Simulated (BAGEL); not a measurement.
# One shape, several levels: doublet AlNH2ClF−

Wanted: a comparison of 3 runs (UHF/3-21G, ROHF/6-31G*, ROHF/aug-cc-pVDZ) of doublet AlNH2ClF−. 

Program for the calculation: BAGEL 1.2.2.

## Step 1: The system as given

AlNH2ClF− has 6 atoms, charge -1, and is taken as a doublet. As SMILES of the parent species, `[NH2][Al]([F])[Cl]`. The coordinates come from a PBE0-D4/def2-TZVP relaxation. That shape belongs to the parent species and isn't relaxed for this state.

Bond lengths: N1–Al2 1.746 Å, Al2–F3 1.641 Å, Al2–Cl4 2.079 Å, N1–H5 1.006 Å, N1–H6 1.006 Å. Angles: N1–Al2–F3 119.8°, N1–Al2–Cl4 121.2°, F3–Al2–Cl4 119.0°, Al2–N1–H5 124.6°, Al2–N1–H6 124.3°, H5–N1–H6 111.1°.

## Step 2: A single-point energy at UHF/3-21G (density fitting with qzvpp-jkfit) (run 1)

calc.json

```json
{ "bagel" : [

{
  "title" : "molecule",
  "basis" : "3-21g",
  "df_basis" : "qzvpp-jkfit",
  "angstrom" : true,
  "geometry" : [
    { "atom" : "N", "xyz" : [   -0.112300,    0.982600,   -0.025800 ] },
    { "atom" : "Al", "xyz" : [    0.152500,   -0.739100,    0.092300 ] },
    { "atom" : "F", "xyz" : [    1.041800,   -1.345500,    1.331100 ] },
    { "atom" : "Cl", "xyz" : [   -0.641100,   -2.049400,   -1.313600 ] },
    { "atom" : "H", "xyz" : [    0.246300,    1.661500,    0.624800 ] },
    { "atom" : "H", "xyz" : [   -0.645100,    1.426000,   -0.754900 ] }
  ]
},
{ "title" : "uhf", "charge" : -1, "nopen" : 1 },
{ "title" : "print", "file" : "orbitals.molden", "orbitals" : true }

]}
```

Started as:

```sh
$ BAGEL_NUM_THREADS=1 BAGEL calc.json > calc.out
```

Standard output:

```text
* using 1 threads per process

  ===============================================================
  ===============================================================

  *** Geometry ***

  { "atom" : "N", "xyz" : [     -0.212216,      1.856845,     -0.048755 ] },
  { "atom" : "Al", "xyz" : [      0.288183,     -1.396697,      0.174422 ] },
  { "atom" : "F", "xyz" : [      1.968717,     -2.542627,      2.515414 ] },
  { "atom" : "Cl", "xyz" : [     -1.211503,     -3.872805,     -2.482344 ] },
  { "atom" : "H", "xyz" : [      0.465440,      3.139780,      1.180701 ] },
  { "atom" : "H", "xyz" : [     -1.219062,      2.694749,     -1.426554 ] },

  Number of auxiliary basis functions:      446

  Since a DF basis is specified, we compute 2- and 3-index integrals:
    o Being stored without compression. Storage requirement is 0.008 GB

  Number of basis functions:       48
  Number of electrons      :       48

    * METHOD: MOLECULE                             0.09

  *** Open-shell HF ***

  === Nuclear Repulsion ===
   197.6634665035

      * DIIS with orbital gradients will be used.

  === UHF iteration (3-21g) ===
      0       -851.98005268          0.06860893           0.04
      1       -852.14765129          0.03873301           0.04
      2       -852.19057465          0.02203248           0.04
[... 30 lines of this table left out ...]
     33       -852.21042436          0.00000001           0.04
    * SCF iteration converged.

    * S^2 (UHF) is 0.7570

    * Permanent dipole moment:
           (    0.038323,    -1.025756,    -0.026011) a.u.

    * METHOD: UHF                                  1.52

    * METHOD: PRINT                                0.00

  ===============================================================
```

It took 1.9 s on 1 thread of Intel Xeon 6975P-C (Granite Rapids), shared host; peak memory 0.078 GiB.

## Step 3: A single-point energy at ROHF/6-31G(d) (density fitting with qzvpp-jkfit, spherical functions) (run 2)

input.json

```json
{ "bagel": [

{
  "title": "molecule",
  "basis": "6-31gs.json",
  "df_basis": "qzvpp-jkfit",
  "angstrom": true,
  "geometry": [
    { "atom": "N", "xyz": [   -0.112300,    0.982600,   -0.025800 ] },
    { "atom": "Al", "xyz": [    0.152500,   -0.739100,    0.092300 ] },
    { "atom": "F", "xyz": [    1.041800,   -1.345500,    1.331100 ] },
    { "atom": "Cl", "xyz": [   -0.641100,   -2.049400,   -1.313600 ] },
    { "atom": "H", "xyz": [    0.246300,    1.661500,    0.624800 ] },
    { "atom": "H", "xyz": [   -0.645100,    1.426000,   -0.754900 ] }
  ]
},
{ "title": "rohf", "charge": -1, "nopen": 1 },
{ "title": "print", "file": "orbitals.molden", "orbitals": true }

]}
```

The basis set 6-31G* is read from a file made from the Basis Set Exchange's data (not shown).

Started as:

```sh
$ BAGEL_NUM_THREADS=1 BAGEL input.json > input.out
```

Standard output:

```text
* using 1 threads per process

  ===============================================================
  ===============================================================

  *** Geometry ***

  { "atom" : "N", "xyz" : [     -0.212216,      1.856845,     -0.048755 ] },
  { "atom" : "Al", "xyz" : [      0.288183,     -1.396697,      0.174422 ] },
  { "atom" : "F", "xyz" : [      1.968717,     -2.542627,      2.515414 ] },
  { "atom" : "Cl", "xyz" : [     -1.211503,     -3.872805,     -2.482344 ] },
  { "atom" : "H", "xyz" : [      0.465440,      3.139780,      1.180701 ] },
  { "atom" : "H", "xyz" : [     -1.219062,      2.694749,     -1.426554 ] },

  Number of auxiliary basis functions:      446

  Since a DF basis is specified, we compute 2- and 3-index integrals:
    o Being stored without compression. Storage requirement is 0.016 GB

  Number of basis functions:       68
  Number of electrons      :       48

    * METHOD: MOLECULE                             0.13

  *** Open-shell HF ***

  === Nuclear Repulsion ===
   197.6634665035

      * DIIS with orbital gradients will be used.

  === ROHF iteration (6-31gs.json) ===
      0       -856.20920440          0.05601204           0.07
      1       -856.42641273          0.03586380           0.06
      2       -856.49964993          0.02196478           0.06
[... 22 lines of this table left out ...]
     25       -856.54431942          0.00000001           0.06
    * SCF iteration converged.

    * S^2 (ROHF) is 0.7500

    * Permanent dipole moment:
           (    0.211419,    -0.579815,     0.249064) a.u.

    * METHOD: ROHF                                 1.80

    * METHOD: PRINT                                0.00

  ===============================================================
```

It took 2.2 s on 1 thread of Intel Xeon 6975P-C (Granite Rapids), shared host; peak memory 0.089 GiB.

## Step 4: The energy at ROHF/aug-cc-pVDZ (density fitting with qzvpp-jkfit) (run 3)

input.json

```json
{ "bagel" : [

{
  "title" : "molecule",
  "basis" : "aug-cc-pvdz.json",
  "df_basis" : "qzvpp-jkfit",
  "angstrom" : true,
  "geometry" : [
    { "atom" : "N", "xyz" : [      -0.112300,       0.982600,      -0.025800 ] },
    { "atom" : "Al", "xyz" : [       0.152500,      -0.739100,       0.092300 ] },
    { "atom" : "F", "xyz" : [       1.041800,      -1.345500,       1.331100 ] },
    { "atom" : "Cl", "xyz" : [      -0.641100,      -2.049400,      -1.313600 ] },
    { "atom" : "H", "xyz" : [       0.246300,       1.661500,       0.624800 ] },
    { "atom" : "H", "xyz" : [      -0.645100,       1.426000,      -0.754900 ] }
  ]
},

{ "title" : "rohf", "charge" : -1, "nopen" : 1 },

{ "title" : "print", "file" : "orbitals.molden", "orbitals" : true }

]}
```

The basis set aug-cc-pVDZ is read from a file made from the Basis Set Exchange's data (not shown).

Started as:

```sh
$ BAGEL_NUM_THREADS=1 BAGEL input.json > input.out
```

Standard output:

```text
* using 1 threads per process

  ===============================================================
  ===============================================================

  *** Geometry ***

  { "atom" : "N", "xyz" : [     -0.212216,      1.856845,     -0.048755 ] },
  { "atom" : "Al", "xyz" : [      0.288183,     -1.396697,      0.174422 ] },
  { "atom" : "F", "xyz" : [      1.968717,     -2.542627,      2.515414 ] },
  { "atom" : "Cl", "xyz" : [     -1.211503,     -3.872805,     -2.482344 ] },
  { "atom" : "H", "xyz" : [      0.465440,      3.139780,      1.180701 ] },
  { "atom" : "H", "xyz" : [     -1.219062,      2.694749,     -1.426554 ] },

  Number of auxiliary basis functions:      446

  Since a DF basis is specified, we compute 2- and 3-index integrals:
    o Being stored without compression. Storage requirement is 0.050 GB

  Number of basis functions:      118
  Number of electrons      :       48

    * METHOD: MOLECULE                             0.18

  *** Open-shell HF ***

  === Nuclear Repulsion ===
   197.6634665035

      * DIIS with orbital gradients will be used.

  === ROHF iteration (aug-cc-pvdz.json) ===
      0       -855.94198481          0.04934451           0.16
      1       -856.27192595          0.05128161           0.18
      2       -856.48488386          0.02824206           0.15
[... 21 lines of this table left out ...]
     24       -856.67131591          0.00000001           0.15
    * SCF iteration converged.

    * S^2 (ROHF) is 0.7500

    * Permanent dipole moment:
           (    0.068136,     3.089240,     0.601805) a.u.

    * METHOD: ROHF                                 3.94

    * METHOD: PRINT                                0.01

  ===============================================================
```

It took 4.5 s on 1 thread of Intel Xeon 6975P-C (Granite Rapids), shared host; peak memory 0.15 GiB.

## Step 5: The series

```csv
run,level,energy (Eh),⟨S²⟩,wall time
1,UHF/3-21G (density fitting with qzvpp-jkfit),-852.210424,0.757,1.9 s
2,"ROHF/6-31G* (density fitting with qzvpp-jkfit, spherical functions)",-856.544319,0.750,2.2 s
3,ROHF/aug-cc-pVDZ (density fitting with qzvpp-jkfit),-856.671316,0.750,4.5 s
```

## Step 6: What came out

```
           quantity          value
run 3: total energy  -856.67132 Eh
        run 3: ⟨S²⟩          0.750
```

Over the runs the total energy spans 121.387 eV. All runs together took 8.7 s, the longest 4.5 s.
